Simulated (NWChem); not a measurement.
Species: C₂H₂ClF; SMILES C=C(F)Cl

All runs: NWChem. All runs use the structure optimised with PBE0/def2-SVP. Hybrids' shares of exact exchange are those that their runs print; pure functionals count as 0. The functionals differ in more than this share.

```csv
row,share of exact exchange,highest occupied level (eV)
PBE/def2-TZVP,0.00,-6.39
BLYP/def2-TZVP,0.00,-6.25
B3LYP/def2-TZVP,0.20,-7.40
B3PW91/def2-TZVP,0.20,-7.43
B97-2/def2-TZVP,0.21,-7.37
PW6B95/def2-TZVP,0.28,withheld
```

Fit a straight line of the last column on the one before it, predict the withheld value, and compare with the run.


1. Means of the 5 shown rows: x = 0.122, y = -6.968. Slope Σ(x − x̄)(y − ȳ)/Σ(x − x̄)² = -0.2632/0.04968 = -5.298; intercept -6.322.
2. The shown rows scatter about the line by 0.058 (root mean square); the largest residual is +0.07, at BLYP/def2-TZVP.
3. At x = 0.28 (PW6B95/def2-TZVP; beyond the shown range) the line gives -7.81.
4. The run gives -7.73, +0.08 from the line, 1.4 times the scatter.
